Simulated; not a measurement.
# Ru: structure types compared, part 2 of 4

Aim: relax 2 candidate structures of Ru by the same steps and rank them by energy.

DFT r2SCAN, scalar-relativistic, plane waves, PAW.

**3. Rough relaxation on the coarse mesh (candidate A)**

Contents of input.yaml:

```yaml
crystal:
  lattice:
    - [0.0, 2.4923280394, 2.4923280394]
    - [2.4923280394, 0.0, 2.4923280394]
    - [2.4923280394, 2.4923280394, 0.0]
  atoms:
    - { symbol: Ru, position: [0.5, 0.5, 0.5] }
    - { symbol: Ru, position: [0.75, 0.75, 0.75] }
basis:
  ecutwfc: 500
kpoints:
  mp_grid: { grid: [6, 6, 6] }
hamiltonian:
  xc: r2scan
scf:
  occupations: { method: gaussian, width: 0.1 }
  lower_state_search: "off"
output:
  forces: true
  stress: true
  eigenvalues: true
relax:
  adjacent_minimum: "off"
  f_tol: 0.04
  max_steps: 70
  cell: { stress_tol: 0.4 }
```

The program printed:

```text
Warning: RAYON_NUM_THREADS=1 ignored (pool sized by the plan → 1); use --threads N
Engine: dft, x86_64-unknown-linux-gnu
Pseudopotentials: kind: paw
Pseudopotential: Ru, paw, valence charge 16, recommended cutoff 500 eV (meta_gga), Ru.paw
Functional definition: r2SCAN
  parameter k0 = 0.174
  parameter k1 = 0.065
  parameter a1 = 4.9479
  exchange = r2scan_x(k0 = k0, k1 = k1, a1 = a1)
  correlation = r2scan_c
Crystal: 2 atoms, lattice volume = 30.963 Å³
Basis set: ecut = 500 eV, 749 PW (Γ), exchange–correlation on 108×108×108 points (64 copies of the dense FFT grid, shifted against one another)
Bands: 20, of which v1, the nominal top of the filled ones, is band 16 counted from 1 (15 counted from 0)
Symmetry: 48 space group operations
Space group: Fd-3m (ITA 227), of the structure as read, at distance tolerance 3.1e-5 Å
k-points: 16 of 216
Non-local potential: Ru, projectors of the file, l = 0: 3, l = 1: 2, l = 2: 2, l = 3: 1
PAW form: soft (Blöchl's): semilocal exchange-correlation on the pseudo side does not see the compensation charge
PAW frozen core: Ru, regenerated for the run's functional (the file was generated under x = pbe(κ = 0.804, μ = 0.2195149727645171), c = pbe(β = 0.06672455060314922))
PAW one-centre angular grid: Ru, 590 points (default); XC on 160 Gauss nodes
Initial density: superposition of atomic densities (neutral atoms: chi_scale 0, normalization atom), corrected by the library's trained network
Initial wavefunctions: pseudopotential atomic-orbital guess
Functional: x = r2scan, c = r2scan; τ floored in thin density (d = 2e-4 eV/Å³)
SCF iter   1: F=-11777.390098 eV  HF=-11777.416234 eV  |F-HF|=2.61e-2  |Δ(HF+E_count)|=         —  Δρ=9.16e-3  dr2=1.82e-2  dr2_τ=7.54e-2  ethr=1.77e-3  ⟨swp⟩=5.1  Hψ=1495  notcnv=0
preconditioner: auto → none  [insulator: Δε(μ)=0.158 eV  Ē_g=7.131 eV  σ=0.100 eV  W_gap=0.51  n_scr=14 (ndim 8)  ℏωp=26.7 eV  f_vac=0.000  D(μ)=1.53/eV (n_scr^D=14)  ε∞_Penn≈15.0]
SCF iter   2: F=-11777.393823 eV  HF=-11777.391732 eV  |F-HF|=2.09e-3  |Δ(HF+E_count)|=   2.45e-2  Δρ=4.51e-3  dr2=2.71e-3  dr2_τ=4.16e-4  ethr=5.67e-5  ⟨swp⟩=2.0  Hψ=823  notcnv=0
SCF iter   3: F=-11777.394477 eV  HF=-11777.394434 eV  |F-HF|=4.27e-5  |Δ(HF+E_count)|=   2.70e-3  Δρ=9.41e-4  dr2=2.24e-4  dr2_τ=1.04e-4  ethr=8.48e-6  ⟨swp⟩=2.0  Hψ=639  notcnv=0
SCF iter   4: F=-11777.394570 eV  HF=-11777.394553 eV  |F-HF|=1.72e-5  |Δ(HF+E_count)|=   1.19e-4  Δρ=3.65e-4  dr2=1.39e-5  dr2_τ=1.97e-6  ethr=7.00e-7  ⟨swp⟩=2.0  Hψ=640  notcnv=0
SCF iter   5: F=-11777.394575 eV  HF=-11777.394583 eV  |F-HF|=8.16e-6  |Δ(HF+E_count)|=   2.99e-5  Δρ=1.72e-4  dr2=1.27e-5  dr2_τ=1.70e-6  ethr=4.33e-8  ⟨swp⟩=2.0  Hψ=578  notcnv=0
SCF iter   6: F=-11777.394578 eV  HF=-11777.394580 eV  |F-HF|=1.46e-6  |Δ(HF+E_count)|=   2.99e-6  Δρ=7.67e-5  dr2=2.42e-6  dr2_τ=7.30e-8  ethr=3.98e-8  ⟨swp⟩=2.2  Hψ=427  notcnv=0
SCF iter   7: F=-11777.394579 eV  HF=-11777.394579 eV  |F-HF|=4.87e-8  |Δ(HF+E_count)|=   5.83e-7  Δρ=1.43e-5  dr2=8.11e-8  dr2_τ=2.88e-9  ethr=3.13e-10  ⟨swp⟩=3.4  Hψ=1360  notcnv=0
SCF 1 converged in 7 iterations: F = -11777.394579 eV  dr2 = 8.11e-8
relax step   1: F+E_penalty+E_count = -11777.39457923 eV  Δ(F+E_penalty+E_count) = +0.000e0 eV  max|allowed force component| = 2.776e-17 eV/Å  Δτ_max = 0.0000 Å  P = +77.885 GPa  Ω = 30.963 Å³  (7 SCF iters, dr2 threshold 1.00e-7 eV, accepted)
Crystal: 2 atoms, lattice volume = 35.716 Å³
Basis set: ecut = 500 eV, 893 PW (Γ), exchange–correlation on 108×108×108 points (64 copies of the dense FFT grid, shifted against one another)
Initial density: handed on by an earlier stage of this run
Initial wavefunctions: those handed on with the density
iter 1 solved again at ethr=3.48e-5 eV; its pass at ethr=3.10e-3 eV (dr2=1.11e-2 eV) is discarded
SCF iter   1: F=-11778.766562 eV  HF=-11777.711666 eV  |F-HF|=1.05e0  |Δ(HF+E_count)|=         —  Δρ=9.22e-3  dr2=1.14e-2  dr2_τ=1.24e0  ethr=3.48e-5  ⟨swp⟩=1.3  Hψ=2057  notcnv=0
preconditioner: auto → none  [insulator: Δε(μ)=0.197 eV  Ē_g=6.000 eV  σ=0.100 eV  W_gap=0.65  n_scr=14 (ndim 8)  ℏωp=24.9 eV  f_vac=0.000  D(μ)=2.18/eV (n_scr^D=14)  ε∞_Penn≈18.2]
SCF iter   2: F=-11778.782998 eV  HF=-11778.820602 eV  |F-HF|=3.76e-2  |Δ(HF+E_count)|=    1.11e0  Δρ=1.20e-2  dr2=5.08e-2  dr2_τ=4.38e-3  ethr=3.48e-5  ⟨swp⟩=2.9  Hψ=776  notcnv=0  recentre
SCF iter   3: F=-11778.799343 eV  HF=-11778.808432 eV  |F-HF|=9.09e-3  |Δ(HF+E_count)|=   1.22e-2  Δρ=7.93e-3  dr2=1.78e-2  dr2_τ=1.59e-3  ethr=3.48e-5  ⟨swp⟩=2.5  Hψ=668  notcnv=0
SCF iter   4: F=-11778.801600 eV  HF=-11778.805274 eV  |F-HF|=3.67e-3  |Δ(HF+E_count)|=   3.16e-3  Δρ=7.56e-3  dr2=1.36e-2  dr2_τ=1.09e-3  ethr=3.48e-5  ⟨swp⟩=1.0  Hψ=384  notcnv=0
SCF iter   5: F=-11778.801727 eV  HF=-11778.808953 eV  |F-HF|=7.23e-3  |Δ(HF+E_count)|=   3.68e-3  Δρ=6.89e-3  dr2=1.27e-2  dr2_τ=1.04e-3  ethr=3.48e-5  ⟨swp⟩=1.0  Hψ=384  notcnv=0
SCF iter   6: F=-11778.771229 eV  HF=-11778.827915 eV  |F-HF|=5.67e-2  |Δ(HF+E_count)|=   1.90e-2  Δρ=1.56e-2  dr2=7.90e-2  dr2_τ=4.75e-3  ethr=3.48e-5  ⟨swp⟩=2.0  Hψ=703  notcnv=0  recentre
SCF iter   7: F=-11778.800592 eV  HF=-11778.811145 eV  |F-HF|=1.06e-2  |Δ(HF+E_count)|=   1.68e-2  Δρ=7.04e-3  dr2=1.49e-2  dr2_τ=9.64e-4  ethr=3.48e-5  ⟨swp⟩=2.0  Hψ=681  notcnv=0
SCF iter   8: F=-11778.804661 eV  HF=-11778.808848 eV  |F-HF|=4.19e-3  |Δ(HF+E_count)|=   2.30e-3  Δρ=4.29e-3  dr2=5.54e-3  dr2_τ=4.18e-4  ethr=3.48e-5  ⟨swp⟩=1.0  Hψ=416  notcnv=0
SCF iter   9: F=-11778.805668 eV  HF=-11778.808207 eV  |F-HF|=2.54e-3  |Δ(HF+E_count)|=   6.41e-4  Δρ=3.24e-3  dr2=3.38e-3  dr2_τ=2.29e-4  ethr=1.73e-5  ⟨swp⟩=1.0  Hψ=392  notcnv=0
SCF iter  10: F=-11778.806871 eV  HF=-11778.807513 eV  |F-HF|=6.42e-4  |Δ(HF+E_count)|=   6.94e-4  Δρ=1.64e-3  dr2=8.87e-4  dr2_τ=5.41e-5  ethr=1.06e-5  ⟨swp⟩=1.9  Hψ=492  notcnv=0
SCF iter  11: F=-11778.807277 eV  HF=-11778.807277 eV  |F-HF|=8.09e-9  |Δ(HF+E_count)|=   2.35e-4  Δρ=1.42e-5  dr2=1.85e-8  dr2_τ=3.14e-8  ethr=2.77e-6  ⟨swp⟩=2.7  Hψ=615  notcnv=0
SCF iter  12: F=-11778.807285 eV  HF=-11778.807285 eV  |F-HF|=1.38e-9  |Δ(HF+E_count)|=   7.92e-6  Δρ=4.52e-6  dr2=5.31e-9  dr2_τ=1.15e-9  ethr=5.77e-11  ⟨swp⟩=6.6  Hψ=1483  notcnv=0
SCF iter  13: F=-11778.807285 eV  HF=-11778.807285 eV  |F-HF|=5.09e-11  |Δ(HF+E_count)|=  3.27e-11  Δρ=1.09e-6  dr2=3.03e-10  dr2_τ=4.05e-11  ethr=1.66e-11  ⟨swp⟩=2.0  Hψ=948  notcnv=0
SCF 2 converged in 13 iterations: F = -11778.807285 eV  dr2 = 3.03e-10
relax step   2: F+E_penalty+E_count = -11778.80728525 eV  Δ(F+E_penalty+E_count) = -1.413e0 eV  max|allowed force component| = 1.480e-16 eV/Å  Δτ_max = 0.0000 Å  P = +23.828 GPa  Ω = 35.716 Å³  energy of the carried Pulay correction = -3.496e-3 eV  (13 SCF iters, dr2 threshold 2.00e-7 eV, accepted)
Crystal: 2 atoms, lattice volume = 38.302 Å³
Basis set: ecut = 500 eV, 941 PW (Γ), exchange–correlation on 108×108×108 points (64 copies of the dense FFT grid, shifted against one another)
iter 1 solved again at ethr=2.13e-5 eV; its pass at ethr=3.10e-3 eV (dr2=6.82e-3 eV) is discarded
SCF iter   1: F=-11779.030857 eV  HF=-11778.765342 eV  |F-HF|=2.66e-1  |Δ(HF+E_count)|=         —  Δρ=5.89e-3  dr2=7.35e-3  dr2_τ=2.60e-1  ethr=2.13e-5  ⟨swp⟩=2.0  Hψ=1837  notcnv=0
preconditioner: auto → none  [insulator: Δε(μ)=0.212 eV  Ē_g=5.622 eV  σ=0.100 eV  W_gap=0.68  n_scr=14 (ndim 8)  ℏωp=24.0 eV  f_vac=0.000  D(μ)=2.21/eV (n_scr^D=14)  ε∞_Penn≈19.2]
SCF iter   2: F=-11779.036783 eV  HF=-11779.048065 eV  |F-HF|=1.13e-2  |Δ(HF+E_count)|=   2.83e-1  Δρ=5.99e-3  dr2=1.48e-2  dr2_τ=1.55e-3  ethr=2.13e-5  ⟨swp⟩=2.3  Hψ=709  notcnv=0
SCF iter   3: F=-11779.042000 eV  HF=-11779.044913 eV  |F-HF|=2.91e-3  |Δ(HF+E_count)|=   3.15e-3  Δρ=3.58e-3  dr2=4.57e-3  dr2_τ=2.60e-4  ethr=2.13e-5  ⟨swp⟩=2.1  Hψ=545  notcnv=0
SCF iter   4: F=-11779.043992 eV  HF=-11779.043754 eV  |F-HF|=2.38e-4  |Δ(HF+E_count)|=   1.16e-3  Δρ=1.90e-3  dr2=4.86e-4  dr2_τ=7.91e-5  ethr=1.43e-5  ⟨swp⟩=2.0  Hψ=510  notcnv=0
SCF iter   5: F=-11779.042109 eV  HF=-11779.045254 eV  |F-HF|=3.14e-3  |Δ(HF+E_count)|=   1.50e-3  Δρ=3.32e-3  dr2=4.29e-3  dr2_τ=2.46e-4  ethr=1.52e-6  ⟨swp⟩=2.2  Hψ=650  notcnv=0  recentre
SCF iter   6: F=-11779.043422 eV  HF=-11779.044530 eV  |F-HF|=1.11e-3  |Δ(HF+E_count)|=   7.24e-4  Δρ=1.98e-3  dr2=1.52e-3  dr2_τ=9.06e-5  ethr=1.52e-6  ⟨swp⟩=2.5  Hψ=621  notcnv=0
SCF iter   7: F=-11779.043616 eV  HF=-11779.044420 eV  |F-HF|=8.05e-4  |Δ(HF+E_count)|=   1.10e-4  Δρ=1.69e-3  dr2=1.12e-3  dr2_τ=4.07e-5  ethr=1.52e-6  ⟨swp⟩=1.0  Hψ=384  notcnv=0
SCF iter   8: F=-11779.043979 eV  HF=-11779.044227 eV  |F-HF|=2.48e-4  |Δ(HF+E_count)|=   1.93e-4  Δρ=9.16e-4  dr2=3.40e-4  dr2_τ=1.34e-5  ethr=1.52e-6  ⟨swp⟩=2.6  Hψ=567  notcnv=0
SCF iter   9: F=-11779.044096 eV  HF=-11779.044162 eV  |F-HF|=6.65e-5  |Δ(HF+E_count)|=   6.47e-5  Δρ=4.77e-4  dr2=9.11e-5  dr2_τ=4.25e-6  ethr=1.06e-6  ⟨swp⟩=1.6  Hψ=452  notcnv=0
SCF iter  10: F=-11779.044141 eV  HF=-11779.044141 eV  |F-HF|=8.87e-8  |Δ(HF+E_count)|=   2.10e-5  Δρ=1.76e-5  dr2=1.38e-7  dr2_τ=7.91e-9  ethr=6.25e-10  ⟨swp⟩=4.9  Hψ=1766  notcnv=0
SCF iter  11: F=-11779.044141 eV  HF=-11779.044141 eV  |F-HF|=4.04e-10  |Δ(HF+E_count)|=   2.82e-8  Δρ=1.31e-6  dr2=7.11e-10  dr2_τ=3.13e-11  ethr=4.30e-10  ⟨swp⟩=2.1  Hψ=1093  notcnv=0
SCF 3 converged in 11 iterations: F = -11779.044141 eV  dr2 = 7.11e-10
relax step   3: F+E_penalty+E_count = -11779.04414123 eV  Δ(F+E_penalty+E_count) = -2.369e-1 eV  max|allowed force component| = 1.156e-16 eV/Å  Δτ_max = 0.0000 Å  P = +6.780 GPa  Ω = 38.302 Å³  energy of the carried Pulay correction = -5.198e-3 eV  (11 SCF iters, dr2 threshold 2.00e-7 eV, accepted)
Crystal: 2 atoms, lattice volume = 39.749 Å³
Basis set: ecut = 500 eV, 965 PW (Γ), exchange–correlation on 108×108×108 points (64 copies of the dense FFT grid, shifted against one another)
iter 1 solved again at ethr=7.57e-6 eV; its pass at ethr=3.10e-3 eV (dr2=2.42e-3 eV) is discarded
SCF iter   1: F=-11779.067110 eV  HF=-11778.992352 eV  |F-HF|=7.48e-2  |Δ(HF+E_count)|=         —  Δρ=3.34e-3  dr2=2.72e-3  dr2_τ=6.92e-2  ethr=7.57e-6  ⟨swp⟩=2.0  Hψ=1810  notcnv=0
preconditioner: auto → none  [insulator: Δε(μ)=0.201 eV  Ē_g=5.419 eV  σ=0.100 eV  W_gap=0.63  n_scr=14 (ndim 8)  ℏωp=23.6 eV  f_vac=0.000  D(μ)=2.18/eV (n_scr^D=14)  ε∞_Penn≈19.9]
SCF iter   2: F=-11779.069069 eV  HF=-11779.072294 eV  |F-HF|=3.22e-3  |Δ(HF+E_count)|=   7.99e-2  Δρ=3.10e-3  dr2=4.22e-3  dr2_τ=4.70e-4  ethr=7.57e-6  ⟨swp⟩=2.1  Hψ=647  notcnv=0
SCF iter   3: F=-11779.070755 eV  HF=-11779.071311 eV  |F-HF|=5.56e-4  |Δ(HF+E_count)|=   9.83e-4  Δρ=1.61e-3  dr2=9.34e-4  dr2_τ=6.28e-5  ethr=7.57e-6  ⟨swp⟩=2.1  Hψ=523  notcnv=0
SCF iter   4: F=-11779.071128 eV  HF=-11779.071193 eV  |F-HF|=6.42e-5  |Δ(HF+E_count)|=   1.18e-4  Δρ=7.72e-4  dr2=1.54e-4  dr2_τ=1.06e-5  ethr=2.92e-6  ⟨swp⟩=2.0  Hψ=601  notcnv=0
SCF iter   5: F=-11779.071114 eV  HF=-11779.071237 eV  |F-HF|=1.23e-4  |Δ(HF+E_count)|=   4.47e-5  Δρ=6.45e-4  dr2=1.72e-4  dr2_τ=8.07e-6  ethr=4.81e-7  ⟨swp⟩=1.0  Hψ=320  notcnv=0
SCF iter   6: F=-11779.071164 eV  HF=-11779.071211 eV  |F-HF|=4.71e-5  |Δ(HF+E_count)|=   2.63e-5  Δρ=3.92e-4  dr2=6.47e-5  dr2_τ=3.25e-6  ethr=4.81e-7  ⟨swp⟩=1.0  Hψ=320  notcnv=0
SCF iter   7: F=-11779.071193 eV  HF=-11779.071196 eV  |F-HF|=2.76e-6  |Δ(HF+E_count)|=   1.55e-5  Δρ=9.15e-5  dr2=3.79e-6  dr2_τ=1.80e-7  ethr=2.02e-7  ⟨swp⟩=2.1  Hψ=455  notcnv=0
SCF iter   8: F=-11779.071194 eV  HF=-11779.071195 eV  |F-HF|=1.24e-6  |Δ(HF+E_count)|=   5.85e-7  Δρ=6.27e-5  dr2=1.67e-6  dr2_τ=9.45e-8  ethr=1.19e-8  ⟨swp⟩=1.0  Hψ=320  notcnv=0
SCF iter   9: F=-11779.071194 eV  HF=-11779.071195 eV  |F-HF|=8.72e-8  |Δ(HF+E_count)|=   4.05e-7  Δρ=1.67e-5  dr2=1.20e-7  dr2_τ=6.78e-9  ethr=6.25e-10  ⟨swp⟩=3.1  Hψ=1315  notcnv=0
SCF 4 converged in 9 iterations: F = -11779.071194 eV  dr2 = 1.20e-7
relax step   4: F+E_penalty+E_count = -11779.07119444 eV  Δ(F+E_penalty+E_count) = -2.705e-2 eV  max|allowed force component| = 1.434e-16 eV/Å  Δτ_max = 0.0000 Å  P = -0.346 GPa  Ω = 39.749 Å³  energy of the carried Pulay correction = -6.097e-3 eV  (9 SCF iters, dr2 threshold 2.00e-7 eV, accepted)
Basis set: ecut = 500 eV, 965 PW (Γ), exchange–correlation on 120×120×120 points (64 copies of the dense FFT grid, shifted against one another)
Initial wavefunctions: pseudopotential atomic-orbital guess (no wavefunctions were taken with the density)
iter 1 solved again at ethr=3.34e-7 eV; its pass at ethr=3.10e-3 eV (dr2=1.07e-4 eV) is discarded
SCF iter   1: F=-11779.078689 eV  HF=-11779.076696 eV  |F-HF|=1.99e-3  |Δ(HF+E_count)|=         —  Δρ=1.40e-3  dr2=6.84e-5  dr2_τ=4.79e-4  ethr=3.34e-7  ⟨swp⟩=3.0  Hψ=2320  notcnv=0
preconditioner: auto → none  [insulator: Δε(μ)=0.204 eV  Ē_g=5.444 eV  σ=0.100 eV  W_gap=0.66  n_scr=14 (ndim 8)  ℏωp=23.6 eV  f_vac=0.000  D(μ)=2.21/eV (n_scr^D=14)  ε∞_Penn≈19.7]
SCF iter   2: F=-11779.078697 eV  HF=-11779.078008 eV  |F-HF|=6.90e-4  |Δ(HF+E_count)|=   1.31e-3  Δρ=6.82e-4  dr2=1.53e-5  dr2_τ=6.88e-5  ethr=2.14e-7  ⟨swp⟩=2.2  Hψ=558  notcnv=0
SCF iter   3: F=-11779.078696 eV  HF=-11779.078687 eV  |F-HF|=8.81e-6  |Δ(HF+E_count)|=   6.80e-4  Δρ=1.42e-4  dr2=5.85e-6  dr2_τ=1.96e-6  ethr=4.77e-8  ⟨swp⟩=2.0  Hψ=514  notcnv=0
SCF iter   4: F=-11779.078703 eV  HF=-11779.078702 eV  |F-HF|=1.13e-6  |Δ(HF+E_count)|=   1.47e-5  Δρ=3.18e-5  dr2=7.33e-8  dr2_τ=1.29e-7  ethr=1.83e-8  ⟨swp⟩=2.0  Hψ=514  notcnv=0
SCF iter   5: F=-11779.078702 eV  HF=-11779.078702 eV  |F-HF|=4.53e-9  |Δ(HF+E_count)|=   4.47e-7  Δρ=2.59e-6  dr2=6.92e-10  dr2_τ=1.11e-9  ethr=4.00e-12  ⟨swp⟩=3.9  Hψ=1479  notcnv=0
SCF iter   6: F=-11779.078702 eV  HF=-11779.078702 eV  |F-HF|=8.37e-11  |Δ(HF+E_count)|=   4.66e-9  Δρ=4.64e-7  dr2=5.00e-11  dr2_τ=1.67e-11  ethr=2.16e-12  ⟨swp⟩=2.0  Hψ=1179  notcnv=0
SCF 5 converged in 6 iterations: F = -11779.078702 eV  dr2 = 5.00e-11
relax step   5: F+E_penalty+E_count = -11779.07870164 eV  Δ(F+E_penalty+E_count) = -7.507e-3 eV  max|allowed force component| = 1.203e-16 eV/Å  Δτ_max = 0.0000 Å  P = -0.340 GPa  Ω = 39.749 Å³  stress off target by 3.40e-1 GPa  SCF on the basis re-selected at this cell (its energy is not comparable with the rows above)  (6 SCF iters)
basis re-selected at this cell: Δ(F+E_penalty+E_count) = -7.507e-3 eV, ΔP = +0.006 GPa vs the last step (what re-selecting the basis moved, of the pressure what is left beyond the Pulay correction that the steps carried, after the strain that the cell walked since its last selection, with what the two solves' SCF thresholds leave and, on support functions, any second-order correction that the steps lacked; it is no measure of the basis error at this ecutwfc). The dense FFT grid was sized anew with the basis: this SCF ran on 30×30×30 points, the steps before it on 27×27×27, so part of this shift can come from that change (see relax.cell in the input reference). This SCF's stress stands 3.40e-1 GPa from its target on what of the cell is left free (relax.cell.stress_tol is 4.00e-1 GPa) and its largest allowed force component is 1.20e-16 eV/Å (relax.f_tol is 4.00e-2 eV/Å): within both
SCF converged after 6 iterations
Free energy (F): -11779.078702 eV
Harris-Foulkes:  -11779.078702 eV  (|F-HF|=8.37e-11)
Internal energy: -11779.067646 eV  (E = F + TS)
E sigma→0 (E₀):  -11779.073174 eV
Entropy (-TS):   -0.011055 eV (-5.528 meV/atom)
Fermi energy:    14.482413 eV
--- Per-component energies (eV) ---
  E_band       = -410.674335
  E_kinetic    = 1030.327407
  E_local      = -3837.242706  (includes V_loc(G=0)·N_el)
  E_nonlocal   = 690.391163
  E_hartree    = 1329.483683
  E_xc         = -365.799843
  E_vxc        = -529.725955  (∫ρ·V_xc dr)
  E_paw        = -6960.155507  (= ΣΔE_a)
  E_vpaw       = -460.801018  (= ΣTr[D̂ρ^β])
  E_aug_tail   = 0.000170  (compensation charges beyond the density's cutoff)
  E_vtau       = 37.409706  (kinetic-family band-sum trace: ∫τ·v_τ [+ j·A + Jᵃ·Aᵃ] dr)
  E_ewald      = -3665.450103
  E_core_change = -0.621911  (= ΣΔE_core)
  E_smearing   = -0.011055  (= −TS)
  E_closure    = 0.000000  (closes the sum)
  Σ components = -11779.078702   (vs F -11779.078702, Δ=0.00e0)
--- Forces (eV/Å), atoms counted from 1 ---
  atom   1  Ru    -0.00000000    -0.00000000     0.00000000
  atom   2  Ru     0.00000000     0.00000000    -0.00000000
  max |Σ_I F_I| component: 4.63e-17 eV/Å
--- Stress (GPa, compression-positive) ---
       -0.340250      -0.000000      -0.000000
       -0.000000      -0.340250       0.000000
       -0.000000       0.000000      -0.340250
  P = ⅓ Tr σ = -0.3403 GPa (-3.403 kbar)
--- Band table (eV; the first three rows and the last of 16) ---
  k-point 0: bands = ["-60.6274", "-60.0414", "-30.0978", "-30.0978", "-30.0978", "-29.1058", "-29.1058", "-29.1058", "8.7725", "10.4015", "10.4015", "11.0510", "11.0510", "11.0510", "14.0497", "14.0497", "14.0497", "16.4584", "16.4584", "27.8604"]
  k-point 1: bands = ["-60.5991", "-60.0710", "-30.1273", "-30.1273", "-30.0920", "-29.1122", "-29.0747", "-29.0747", "9.2828", "10.2391", "10.2391", "11.0614", "11.3654", "11.3654", "13.6518", "13.9919", "13.9919", "16.4374", "16.4374", "24.6810"]
  k-point 2: bands = ["-60.5302", "-60.1427", "-30.1814", "-30.1814", "-30.0816", "-29.1235", "-29.0171", "-29.0171", "10.2722", "10.3175", "10.3175", "11.2533", "11.3398", "11.3398", "13.2810", "14.2802", "14.2802", "16.2636", "16.2636", "20.4009"]
  k-point 15: bands = ["-60.3381", "-60.3381", "-30.3186", "-30.3186", "-29.6028", "-29.6028", "-28.8759", "-28.8759", "9.7135", "9.7135", "11.3224", "11.3224", "12.6693", "12.6693", "13.0642", "13.0642", "16.6758", "16.6758", "18.2091", "18.2091"]
--- Relaxed structure (4 steps of the walk, 4 accepted, 1 SCFs on fresh bases) ---
  F+E_penalty+E_count = -11779.07870164 eV   max|allowed force component| = 1.203e-16 eV/Å   (the final SCF, on the basis selected at the relaxed cell)
  cell:  # Å, volume = 39.7489 Å³
    - [-9.171668727437404e-34, 2.708726467169512, 2.708726467169512]
    - [2.708726467169512, 2.5476766987012303e-35, 2.708726467169512]
    - [2.708726467169512, 2.708726467169512, -1.4521810293752432e-33]
  atoms:
    - { symbol: Ru, position: [0.49999999999999994, 0.49999999999999994, 0.49999999999999994] }
    - { symbol: Ru, position: [0.7499999999999999, 0.7499999999999999, 0.7499999999999999] }
```

Run time: 18 s. Hardware: 1 thread of an x86-64 CPU, shared host; peak memory 0.48 GiB.

Relaxation path:

| step | E - E(step 1) (eV/cell) | largest force component (eV/Å) | pressure (GPa) | volume (Å³) |
| --- | --- | --- | --- | --- |
| 1 | 0.0000 | 0.0000 | 77.88 | 30.96 |
| 2 | -1.4127 | 0.0000 | 23.83 | 35.72 |
| 3 | -1.6496 | 0.0000 | 6.78 | 38.30 |
| 4 | -1.6766 | 0.0000 | -0.35 | 39.75 |
| 5 | -1.6841 | 0.0000 | -0.34 | 39.75 |

Step 1 is the start. Step 5 repeats the geometry before it on a plane-wave basis chosen anew for that cell, so its energy need not be comparable with the rows above.

Lengths and angles in the start's conventional setting:

|  | before | after | change |
| --- | --- | --- | --- |
| a (Å) | 4.985 | 5.417 | +8.7 % |
| b (Å) | 4.985 | 5.417 | +8.7 % |
| c (Å) | 4.985 | 5.417 | +8.7 % |
| volume (Å³/atom) | 15.48 | 19.87 | +28.4 % |
| shortest distance (Å) | 2.158 | 2.346 | +8.7 % |
| space group (0.01 Å) | Fd-3m | Fd-3m | same |

Forces and stress were held to the start's 48 operations: a distortion of lower symmetry was not tested.

(Continued in part 3 of 4.)
